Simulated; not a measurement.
# Cs2NdSe: from a guess to a relaxed structure

Where does this trial cell of Cs2NdSe go when cell and atoms are let free?

Method: DFT PBE, scalar-relativistic, plane waves, PAW; 4f electrons in the core of a trivalent norm-conserving potential.

### 1 The system as given

The structure is hexagonal, space group P6_3/mmc (No. 194). The conventional cell has a = 4.465 Å, b = 4.465 Å, c = 16.965 Å, α = 90.00°, β = 90.00°, γ = 120.00°. Cs (site symmetry 3m) is surrounded by 1 Se at 2.74 Å and 3 Nd at 2.98 Å. Around Nd (site symmetry -3m) lie 6 Cs at 2.98 Å. Around Se (site symmetry -6m2) lie 2 Cs at 2.74 Å.

Coordinates:

```cif
data_structure
_symmetry_space_group_name_H-M 'P 1'
_symmetry_Int_Tables_number 1
_cell_length_a 4.4648
_cell_length_b 4.4648
_cell_length_c 16.9648
_cell_angle_alpha 90.000
_cell_angle_beta 90.000
_cell_angle_gamma 120.000
_cell_volume 292.87
loop_
_atom_site_label
_atom_site_type_symbol
_atom_site_fract_x
_atom_site_fract_y
_atom_site_fract_z
_atom_site_occupancy
Cs1 Cs 0.33333 0.66667 0.08820 1
Cs2 Cs 0.66667 0.33333 0.58820 1
Cs3 Cs 0.33333 0.66667 0.41180 1
Cs4 Cs 0.66667 0.33333 0.91180 1
Nd1 Nd 0.00000 0.00000 0.00000 1
Nd2 Nd 0.00000 0.00000 0.50000 1
Se1 Se 0.33333 0.66667 0.25000 1
Se2 Se 0.66667 0.33333 0.75000 1
```

Recipe of the guess: species swapped into a database cell of GaCuO2 (P6_3/mmc, No. 194), with Nd on the Ga sites, Se on the Cu sites and Cs on the O sites. Lengths come from tabulated atomic sizes and are only a guess.

### 2 Probe: one point on a coarse mesh

The input, input.yaml:

```yaml
crystal:
  lattice:
    - [4.46477444, 0.0, 0.0]
    - [-2.23238722, 3.86660809, 0.0]
    - [0.0, 0.0, 16.96480815]
  atoms:
    - { symbol: Cs, position: [0.33333333, 0.66666667, 0.0882] }
    - { symbol: Cs, position: [0.66666667, 0.33333333, 0.5882] }
    - { symbol: Cs, position: [0.33333333, 0.66666667, 0.4118] }
    - { symbol: Cs, position: [0.66666667, 0.33333333, 0.9118] }
    - { symbol: Nd, position: [0.0, 0.0, 0.0] }
    - { symbol: Nd, position: [0.0, 0.0, 0.5] }
    - { symbol: Se, position: [0.33333333, 0.66666667, 0.25] }
    - { symbol: Se, position: [0.66666667, 0.33333333, 0.75] }
basis:
  ecutwfc: 660
kpoints:
  mp_grid: { grid: [6, 6, 1] }
hamiltonian:
  xc: pbe
  pseudopotentials:
    kind: paw
    paw: { Nd: "pseudopotentials/pbe/nc/lanthanide_3plus/Nd.nc.paw" }
scf:
  occupations: { method: gaussian, width: 0.1 }
  lower_state_search: "off"
output:
  forces: true
  stress: true
  eigenvalues: true
```

Launch:

```sh
$ dft run input.yaml --threads 1 --pin off --max-ram 2560MiB --backend cpu --events-out ev --progress --plain --runs-dir out
```

The log of the run, shortened:

```text
Warning: RAYON_NUM_THREADS=1 ignored (pool sized by the plan → 1); use --threads N
Nd: read from a norm-conserving record beside PAW files; such a site has no one-centre terms, and under a hybrid no exact exchange with its core (scaled_semilocal), whatever hamiltonian.pseudopotentials.frozen_core_exchange says
[...]
Pseudopotentials: kind: paw
Pseudopotential: Cs, paw, valence charge 9, recommended cutoff 420 eV (normal), Cs.paw
Pseudopotential: Nd, nc, valence charge 11, recommended cutoff 653.07327 eV (normal), <dir>
Pseudopotential: Se, paw, valence charge 16, recommended cutoff 420 eV (normal), Se.paw
Functional definition: PBE
[...]
Crystal: 8 atoms, lattice volume = 292.873 Å³
Basis set: ecut = 660 eV, 11267 PW (Γ), exchange–correlation on 80×80×288 points (8 copies of the dense FFT grid, shifted against one another)
Bands: 54, of which v1, the nominal top of the filled ones, is band 45 counted from 1 (44 counted from 0)
Symmetry: 24 space group operations
Space group: P63/mmc (ITA 194), of the structure as read, at distance tolerance 6.6e-5 Å
k-points: 7 of 36
[...]
SCF iter   1: F=—  HF=-35771.266335 eV  |F-HF|=—  |Δ(HF+E_count)|=         —  Δρ=1.53e-1  dr2=5.76e2  ethr=3.10e-3  ⟨swp⟩=12.1  Hψ=2076  notcnv=0
[...]
SCF iter  13: F=-35689.644553 eV  HF=-35689.644553 eV  |F-HF|=2.04e-8  |Δ(HF+E_count)|=   6.76e-8  Δρ=1.92e-6  dr2=2.16e-8  ethr=1.11e-10  ⟨swp⟩=16.3  Hψ=2128  notcnv=0
[...]
SCF converged after 13 iterations
Free energy (F): -35689.644553 eV
[...]
E sigma→0 (E₀):  -35689.619220 eV
Entropy (-TS):   -0.050665 eV (-6.333 meV/atom)
Fermi energy:    8.075104 eV
[...]
--- Forces (eV/Å), atoms counted from 1 ---
  atom   1  Cs    -0.00000000     0.00000000     1.32950426
  atom   2  Cs    -0.00000000    -0.00000000     1.32950426
  atom   3  Cs     0.00000000     0.00000000    -1.32950426
  atom   4  Cs     0.00000000    -0.00000000    -1.32950426
  atom   5  Nd     0.00000000     0.00000000    -0.00000000
  atom   6  Nd     0.00000000     0.00000000     0.00000000
  atom   7  Se     0.00000000     0.00000000     0.00000000
  atom   8  Se     0.00000000    -0.00000000     0.00000000
[...]
--- Stress (GPa, compression-positive) ---
        6.566610       0.000000       0.000000
       -0.000000       6.566610       0.000000
        0.000000       0.000000      15.507807
  P = ⅓ Tr σ = 9.5470 GPa (95.470 kbar)
--- Band table (eV; the first three rows and the last of 7) ---
[...]
```

Wall time 47 s (1 thread of Intel Xeon at 2.50GHz (Skylake/Cascade Lake), shared host); peak memory 0.73 GiB.

From the probe: pressure 9.5 GPa, largest force 1.33 eV/Å, gap on this mesh none (metal). A guess like this is first relaxed loosely on the coarse mesh.

### 3 A loose first relaxation

input.yaml, as its differences from that of step 2:

```diff
@@ -30 +30,6 @@
   eigenvalues: true
+relax:
+  adjacent_minimum: "off"
+  f_tol: 0.04
+  max_steps: 70
+  cell: { stress_tol: 0.4 }
```

Launch:

```sh
$ dft run input.yaml --threads 1 --pin off --max-ram 2560MiB --backend cpu --events-out ev --progress --plain --runs-dir out
```

The log of the run:

```text
Warning: RAYON_NUM_THREADS=1 ignored (pool sized by the plan → 1); use --threads N
Nd: read from a norm-conserving record beside PAW files; such a site has no one-centre terms, and under a hybrid no exact exchange with its core (scaled_semilocal), whatever hamiltonian.pseudopotentials.frozen_core_exchange says
Engine: dft, x86_64-unknown-linux-gnu
[... 5 set-up lines as earlier in the session ...]
  parameter kappa = 0.804
  parameter beta = 0.06672455060314922
  exchange = pbe_x(kappa = kappa, mu = beta*pi^2/3)
  correlation = pbe_c(beta = beta)
Crystal: 8 atoms, lattice volume = 292.873 Å³
Basis set: ecut = 660 eV, 11267 PW (Γ), exchange–correlation on 80×80×288 points (8 copies of the dense FFT grid, shifted against one another)
Bands: 54, of which v1, the nominal top of the filled ones, is band 45 counted from 1 (44 counted from 0)
[... 2 set-up lines as earlier in the session ...]
k-points: 7 of 36
Non-local potential: Cs, projectors of the file, l = 0: 3, l = 1: 2, l = 2: 2, l = 3: 2
Non-local potential: Nd, projectors of the file, l = 0: 2, l = 1: 2, l = 2: 2, l = 3: 1
Non-local potential: Se, projectors of the file, l = 0: 2, l = 1: 2, l = 2: 3, l = 3: 1
PAW form: soft (Blöchl's): semilocal exchange-correlation on the pseudo side does not see the compensation charge
PAW one-centre angular grid: Cs, 194 points (default); XC on 64 Gauss nodes
PAW one-centre angular grid: Se, 590 points (default); XC on 64 Gauss nodes
Initial density: superposition of atomic densities (chi_scale 0.1, normalization cell, long waves kept (reshape's long-wave potential 0.41 eV rms))
Initial wavefunctions: pseudopotential atomic-orbital guess
Functional: x = pbe(κ = 0.804, μ = 0.2195149727645171), c = pbe(β = 0.06672455060314922)
SCF iter   1: F=—  HF=-35771.266333 eV  |F-HF|=—  |Δ(HF+E_count)|=         —  Δρ=1.53e-1  dr2=5.76e2  ethr=3.10e-3  ⟨swp⟩=12.1  Hψ=2076  notcnv=0
preconditioner: auto → Kerker (q_TF=auto, 2.241 Å⁻¹)  [metal: Δε(μ)=0.009 eV  Ē_g=8.142 eV  σ=0.100 eV  W_gap=0.05  n_scr=66 (ndim 8)  ℏωp=14.7 eV  f_vac=0.000  D(μ)=14.11/eV (n_scr^D=122)]
SCF iter   2: F=—  HF=-35704.875746 eV  |F-HF|=—  |Δ(HF+E_count)|=    6.64e1  Δρ=8.44e-2  dr2=2.41e2  ethr=3.10e-3  ⟨swp⟩=7.7  Hψ=1449  notcnv=0  defer=13
SCF iter   3: F=—  HF=-35701.011268 eV  |F-HF|=—  |Δ(HF+E_count)|=    3.86e0  Δρ=7.72e-2  dr2=4.32e1  ethr=3.10e-3  ⟨swp⟩=6.9  Hψ=1766  notcnv=0  defer=7
SCF iter   4: F=—  HF=-35691.973743 eV  |F-HF|=—  |Δ(HF+E_count)|=    9.04e0  Δρ=3.56e-2  dr2=1.31e1  ethr=3.10e-3  ⟨swp⟩=4.6  Hψ=794  notcnv=0  defer=8
SCF iter   5: F=—  HF=-35689.726247 eV  |F-HF|=—  |Δ(HF+E_count)|=    2.25e0  Δρ=1.10e-2  dr2=1.97e0  ethr=3.10e-3  ⟨swp⟩=6.6  Hψ=948  notcnv=0  defer=10
SCF iter   6: F=—  HF=-35689.648630 eV  |F-HF|=—  |Δ(HF+E_count)|=   7.76e-2  Δρ=4.15e-3  dr2=3.27e-1  ethr=2.19e-3  ⟨swp⟩=4.9  Hψ=584  notcnv=0  defer=8
SCF iter   7: F=—  HF=-35689.643813 eV  |F-HF|=—  |Δ(HF+E_count)|=   4.82e-3  Δρ=1.46e-3  dr2=1.63e-2  ethr=3.63e-4  ⟨swp⟩=2.7  Hψ=567  notcnv=0  defer=7
SCF iter   8: F=—  HF=-35689.644268 eV  |F-HF|=—  |Δ(HF+E_count)|=   4.55e-4  Δρ=8.93e-4  dr2=1.81e-2  ethr=1.81e-5  ⟨swp⟩=2.3  Hψ=705  notcnv=0  defer=7
SCF iter   9: F=—  HF=-35689.644458 eV  |F-HF|=—  |Δ(HF+E_count)|=   1.90e-4  Δρ=3.79e-4  dr2=7.93e-4  ethr=1.81e-5  ⟨swp⟩=2.1  Hψ=430  notcnv=0  defer=7
SCF iter  10: F=—  HF=-35689.644432 eV  |F-HF|=—  |Δ(HF+E_count)|=   2.60e-5  Δρ=9.29e-5  dr2=9.48e-5  ethr=8.81e-7  ⟨swp⟩=2.1  Hψ=547  notcnv=0  defer=7
SCF iter  11: F=—  HF=-35689.644553 eV  |F-HF|=—  |Δ(HF+E_count)|=   1.21e-4  Δρ=2.48e-5  dr2=8.29e-6  ethr=1.05e-7  ⟨swp⟩=2.3  Hψ=506  notcnv=0  defer=7
SCF iter  12: F=—  HF=-35689.644553 eV  |F-HF|=—  |Δ(HF+E_count)|=   2.04e-7  Δρ=6.14e-6  dr2=3.73e-7  ethr=9.21e-9  ⟨swp⟩=2.3  Hψ=603  notcnv=0  defer=7
SCF iter  13: F=-35689.644553 eV  HF=-35689.644553 eV  |F-HF|=2.04e-8  |Δ(HF+E_count)|=   6.87e-8  Δρ=1.92e-6  dr2=2.17e-8  ethr=1.11e-10  ⟨swp⟩=16.4  Hψ=2142  notcnv=0
SCF 1 converged in 13 iterations: F = -35689.644553 eV  dr2 = 2.17e-8
relax step   1: F+E_penalty+E_count = -35689.64455290 eV  Δ(F+E_penalty+E_count) = +0.000e0 eV  max|allowed force component| = 1.330e0 eV/Å  Δτ_max = 0.0000 Å  P = +9.547 GPa  Ω = 292.873 Å³  (13 SCF iters, dr2 threshold 1.00e-7 eV, accepted)
[... from here on, the SCF cycles and remarks between the steps are left out ...]
relax step   2: F+E_penalty+E_count = -35691.62136078 eV  Δ(F+E_penalty+E_count) = -1.977e0 eV  max|allowed force component| = 7.053e-1 eV/Å  Δτ_max = 0.1052 Å  P = +5.784 GPa  Ω = 319.284 Å³  energy of the carried Pulay correction = -1.669e-4 eV  (12 SCF iters, dr2 threshold 8.00e-7 eV, accepted)
relax step   3: F+E_penalty+E_count = -35692.87004497 eV  Δ(F+E_penalty+E_count) = -1.249e0 eV  max|allowed force component| = 7.419e-1 eV/Å  Δτ_max = 0.0690 Å  P = +3.654 GPa  Ω = 337.027 Å³  energy of the carried Pulay correction = -2.712e-4 eV  (12 SCF iters, dr2 threshold 8.00e-7 eV, accepted)
relax step   4: F+E_penalty+E_count = -35693.89151964 eV  Δ(F+E_penalty+E_count) = -1.021e0 eV  max|allowed force component| = 4.520e-1 eV/Å  Δτ_max = 0.1018 Å  P = +2.700 GPa  Ω = 350.320 Å³  energy of the carried Pulay correction = -3.456e-4 eV  (12 SCF iters, dr2 threshold 8.00e-7 eV, accepted)
relax step   5: F+E_penalty+E_count = -35694.63837818 eV  Δ(F+E_penalty+E_count) = -7.469e-1 eV  max|allowed force component| = 2.305e-1 eV/Å  Δτ_max = 0.0851 Å  P = +1.984 GPa  Ω = 364.138 Å³  energy of the carried Pulay correction = -4.198e-4 eV  (12 SCF iters, dr2 threshold 8.00e-7 eV, accepted)
relax step   6: F+E_penalty+E_count = -35695.18046133 eV  Δ(F+E_penalty+E_count) = -5.421e-1 eV  max|allowed force component| = 1.367e-1 eV/Å  Δτ_max = 0.0700 Å  P = +1.431 GPa  Ω = 377.597 Å³  energy of the carried Pulay correction = -4.891e-4 eV  (11 SCF iters, dr2 threshold 8.00e-7 eV, accepted)
relax step   7: F+E_penalty+E_count = -35695.68095036 eV  Δ(F+E_penalty+E_count) = -5.005e-1 eV  max|allowed force component| = 9.574e-2 eV/Å  Δτ_max = 0.0611 Å  P = +1.348 GPa  Ω = 390.189 Å³  energy of the carried Pulay correction = -5.516e-4 eV  (13 SCF iters, dr2 threshold 8.00e-7 eV, accepted)
relax step   8: F+E_penalty+E_count = -35696.14948221 eV  Δ(F+E_penalty+E_count) = -4.685e-1 eV  max|allowed force component| = 6.596e-2 eV/Å  Δτ_max = 0.0552 Å  P = +0.999 GPa  Ω = 399.280 Å³  energy of the carried Pulay correction = -5.953e-4 eV  (12 SCF iters, dr2 threshold 8.00e-7 eV, accepted)
relax step   9: F+E_penalty+E_count = -35696.51192077 eV  Δ(F+E_penalty+E_count) = -3.624e-1 eV  max|allowed force component| = 8.561e-2 eV/Å  Δτ_max = 0.0455 Å  P = +0.490 GPa  Ω = 404.659 Å³  energy of the carried Pulay correction = -6.207e-4 eV  (11 SCF iters, dr2 threshold 8.00e-7 eV, accepted)
relax step  10: F+E_penalty+E_count = -35696.78355139 eV  Δ(F+E_penalty+E_count) = -2.716e-1 eV  max|allowed force component| = 8.047e-3 eV/Å  Δτ_max = 0.0655 Å  P = +0.222 GPa  Ω = 401.008 Å³  energy of the carried Pulay correction = -6.035e-4 eV  (11 SCF iters, dr2 threshold 8.00e-7 eV, accepted)
relax step  11: F+E_penalty+E_count = -35696.97276640 eV  Δ(F+E_penalty+E_count) = -1.892e-1 eV  max|allowed force component| = 6.717e-2 eV/Å  Δτ_max = 0.0467 Å  P = +0.054 GPa  Ω = 389.119 Å³  energy of the carried Pulay correction = -5.464e-4 eV  (10 SCF iters, dr2 threshold 8.00e-7 eV, accepted)
relax step  12: F+E_penalty+E_count = -35697.08303257 eV  Δ(F+E_penalty+E_count) = -1.103e-1 eV  max|allowed force component| = 8.500e-2 eV/Å  Δτ_max = 0.0757 Å  P = +0.338 GPa  Ω = 373.810 Å³  energy of the carried Pulay correction = -4.699e-4 eV  (10 SCF iters, dr2 threshold 8.00e-7 eV, accepted)
relax step  13: F+E_penalty+E_count = -35697.10811305 eV  Δ(F+E_penalty+E_count) = -2.508e-2 eV  max|allowed force component| = 8.107e-2 eV/Å  Δτ_max = 0.0278 Å  P = +0.143 GPa  Ω = 369.869 Å³  energy of the carried Pulay correction = -4.496e-4 eV  (9 SCF iters, dr2 threshold 8.00e-7 eV, accepted)
relax step  14: F+E_penalty+E_count = -35697.11176029 eV  Δ(F+E_penalty+E_count) = -3.647e-3 eV  max|allowed force component| = 2.899e-2 eV/Å  Δτ_max = 0.0195 Å  P = -0.044 GPa  Ω = 373.405 Å³  energy of the carried Pulay correction = -4.678e-4 eV  (8 SCF iters, dr2 threshold 4.11e-7 eV, accepted)
relax step  15: F+E_penalty+E_count = -35697.94060999 eV  Δ(F+E_penalty+E_count) = -8.288e-1 eV  max|allowed force component| = 3.261e-2 eV/Å  Δτ_max = 0.0000 Å  P = +1.267 GPa  Ω = 373.405 Å³  stress off target by 3.42e0 GPa  SCF on the basis re-selected at this cell (its energy is not comparable with the rows above)  (9 SCF iters)
relax step  16: F+E_penalty+E_count = -35698.15300147 eV  Δ(F+E_penalty+E_count) = -2.124e-1 eV  max|allowed force component| = 1.435e-2 eV/Å  Δτ_max = 0.0358 Å  P = +0.752 GPa  Ω = 384.410 Å³  energy of the carried Pulay correction = -7.891e-5 eV  (10 SCF iters, dr2 threshold 8.00e-7 eV, accepted)
relax step  17: F+E_penalty+E_count = -35698.27011888 eV  Δ(F+E_penalty+E_count) = -1.171e-1 eV  max|allowed force component| = 4.411e-3 eV/Å  Δτ_max = 0.0351 Å  P = +0.339 GPa  Ω = 394.167 Å³  energy of the carried Pulay correction = -1.915e-4 eV  (10 SCF iters, dr2 threshold 8.00e-7 eV, accepted)
relax step  18: F+E_penalty+E_count = -35698.29892687 eV  Δ(F+E_penalty+E_count) = -2.881e-2 eV  max|allowed force component| = 3.705e-4 eV/Å  Δτ_max = 0.0235 Å  P = +0.058 GPa  Ω = 401.722 Å³  energy of the carried Pulay correction = -2.929e-4 eV  (10 SCF iters, dr2 threshold 8.00e-7 eV, accepted)
relax step  19: F+E_penalty+E_count = -35698.29943929 eV  Δ(F+E_penalty+E_count) = -5.124e-4 eV  max|allowed force component| = 4.247e-5 eV/Å  Δτ_max = 0.0000 Å  P = +0.061 GPa  Ω = 401.722 Å³  stress off target by 9.23e-2 GPa  SCF on the basis re-selected at this cell (its energy is not comparable with the rows above)  (6 SCF iters)
basis re-selected at this cell: Δ(F+E_penalty+E_count) = -5.124e-4 eV, ΔP = +0.002 GPa vs the last step (what re-selecting the basis moved, of the pressure what is left beyond the Pulay correction that the steps carried, after the strain that the cell walked since its last selection, with what the two solves' SCF thresholds leave and, on support functions, any second-order correction that the steps lacked; it is no measure of the basis error at this ecutwfc). The dense FFT grid was sized anew with the basis: this SCF ran on 36×36×250 points, the steps before it on 36×36×225, so part of this shift can come from that change (see relax.cell in the input reference). This SCF's stress stands 9.23e-2 GPa from its target on what of the cell is left free (relax.cell.stress_tol is 4.00e-1 GPa) and its largest allowed force component is 4.25e-5 eV/Å (relax.f_tol is 4.00e-2 eV/Å): within both
SCF converged after 6 iterations
Free energy (F): -35698.299439 eV
Harris-Foulkes:  -35698.299439 eV  (|F-HF|=1.89e-10)
Internal energy: -35698.223198 eV  (E = F + TS)
E sigma→0 (E₀):  -35698.261319 eV
Entropy (-TS):   -0.076241 eV (-9.530 meV/atom)
Fermi energy:    5.692689 eV
--- Per-component energies (eV) ---
  E_band       = -1307.841361
  E_kinetic    = 1278.427549
  E_local      = -9709.769759  (includes V_loc(G=0)·N_el)
  E_nonlocal   = -965.525902
  E_hartree    = 4393.824710
  E_xc         = -1407.417433
  E_vxc        = -1052.130643  (∫ρ·V_xc dr)
  E_paw        = -24090.260396  (= ΣΔE_a)
  E_vpaw       = 353.506185  (= ΣTr[D̂ρ^β])
  E_aug_tail   = -0.000124  (compensation charges beyond the density's cutoff)
  E_ewald      = -5197.501844
  E_smearing   = -0.076241  (= −TS)
  E_closure    = -0.000000  (closes the sum)
  Σ components = -35698.299439   (vs F -35698.299439, Δ=0.00e0)
--- Forces (eV/Å), atoms counted from 1 ---
  atom   1  Cs    -0.00000000     0.00000000    -0.00004247
  atom   2  Cs    -0.00000000    -0.00000000    -0.00004247
  atom   3  Cs     0.00000000     0.00000000     0.00004247
  atom   4  Cs    -0.00000000    -0.00000000     0.00004247
  atom   5  Nd     0.00000000    -0.00000000    -0.00000000
  atom   6  Nd     0.00000000    -0.00000000     0.00000000
  atom   7  Se     0.00000000    -0.00000000     0.00000000
  atom   8  Se     0.00000000     0.00000000     0.00000000
  max |Σ_I F_I| component: 8.67e-19 eV/Å
--- Stress (GPa, compression-positive) ---
        0.044954       0.000000       0.000000
        0.000000       0.044954       0.000000
        0.000000       0.000000       0.092311
  P = ⅓ Tr σ = 0.0607 GPa (0.607 kbar)
--- Band table (eV; the first three rows and the last of 7) ---
  k-point 0: bands = ["-40.9011", "-40.9011", "-40.9011", "-40.9011", "-40.8015", "-40.8015", "-40.8015", "-40.8015", "-40.7702", "-40.7702", "-33.2590", "-33.2590", "-17.8086", "-17.8085", "-17.8077", "-17.8076", "-14.3210", "-14.3210", "-14.0853", "-14.0853", "-14.0853", "-14.0853", "-6.1063", "-6.1058", "-4.5484", "-4.5418", "-4.0795", "-4.0724", "-3.9914", "-3.9914", "-3.9913", "-3.9913", "-3.9903", "-3.9903", "-3.9902", "-3.9902", "2.8067", "2.8853", "3.8829", "4.0901", "5.0463", "5.1656", "5.4009", "5.4280", "6.2327", "6.2327", "6.2329", "6.2329", "6.5633", "6.5927", "6.7609", "6.8197", "6.9406", "6.9406"]
[... 3 lines left out ...]
--- Relaxed structure (17 steps of the walk, 17 accepted, 2 SCFs on fresh bases) ---
  F+E_penalty+E_count = -35698.29943929 eV   max|allowed force component| = 4.247e-5 eV/Å   (the final SCF, on the basis selected at the relaxed cell)
  cell:  # Å, volume = 401.7219 Å³
    - [3.991556053851853, 0.0, 0.0]
    - [-1.9957780269259264, 3.456788943265272, 0.0]
    - [0.0, 0.0, 29.114569802422825]
  atoms:
    - { symbol: Cs, position: [0.33333333333333326, 0.6666666666666665, 0.1402696657351279] }
    - { symbol: Cs, position: [0.6666666666666666, 0.33333333333333326, 0.640269665735128] }
    - { symbol: Cs, position: [0.33333333333333326, 0.6666666666666665, 0.3597303342648721] }
    - { symbol: Cs, position: [0.6666666666666666, 0.33333333333333326, 0.8597303342648718] }
    - { symbol: Nd, position: [4.3846938553339757e-35, 2.947698076555951e-35, 5.112711740205584e-20] }
    - { symbol: Nd, position: [-2.0395926216120137e-35, -4.329127538176249e-35, 0.49999999999999994] }
    - { symbol: Se, position: [0.33333333333333326, 0.6666666666666665, 0.24999999999999997] }
    - { symbol: Se, position: [0.6666666666666666, 0.33333333333333326, 0.75] }
```

It took 12 min on 1 thread of Intel Xeon at 2.50GHz (Skylake/Cascade Lake), shared host; peak memory 0.93 GiB.

Relaxation path:

| step | energy from step 1 (eV/cell) | largest force component (eV/Å) | pressure (GPa) | volume (Å³) |
| --- | --- | --- | --- | --- |
| 1 | 0.0000 | 1.3295 | 9.55 | 292.87 |
| 2 | -1.9768 | 0.7053 | 5.78 | 319.28 |
| 3 | -3.2255 | 0.7419 | 3.65 | 337.03 |
| 4 | -4.2470 | 0.4520 | 2.70 | 350.32 |
| 5 | -4.9938 | 0.2305 | 1.98 | 364.14 |
| 6 | -5.5359 | 0.1367 | 1.43 | 377.60 |
| 7 | -6.0364 | 0.0957 | 1.35 | 390.19 |
| 8 | -6.5049 | 0.0660 | 1.00 | 399.28 |
| 9 | -6.8674 | 0.0856 | 0.49 | 404.66 |
| 10 | -7.1390 | 0.0080 | 0.22 | 401.01 |
| 11 | -7.3282 | 0.0672 | 0.05 | 389.12 |
| 12 | -7.4385 | 0.0850 | 0.34 | 373.81 |
| 13 | -7.4636 | 0.0811 | 0.14 | 369.87 |
| 14 | -7.4672 | 0.0290 | -0.04 | 373.40 |
| 15 | -8.2961 | 0.0326 | 1.27 | 373.40 |
| 16 | -8.5084 | 0.0144 | 0.75 | 384.41 |
| 17 | -8.6256 | 0.0044 | 0.34 | 394.17 |
| 18 | -8.6544 | 0.0004 | 0.06 | 401.72 |
| 19 | -8.6549 | 0.0000 | 0.06 | 401.72 |

Step 1 is the start. Steps 15, 19 each repeat the geometry before them on a plane-wave basis chosen anew, so the energy can jump there without any move.

|  | before | after | change |
| --- | --- | --- | --- |
| a (Å) | 4.465 | 3.992 | -10.6 % |
| b (Å) | 4.465 | 3.992 | -10.6 % |
| c (Å) | 16.965 | 29.115 | +71.6 % |
| volume (Å³/atom) | 36.61 | 50.22 | +37.2 % |
| shortest distance (Å) | 2.745 | 3.195 | +16.4 % |
| space group (0.01 Å) | P6_3/mmc | P6_3/mmc | same |

Forces and stress were held to the start's 24 operations: a distortion of lower symmetry was not tested.

(Part 1 of 2 ends here.)
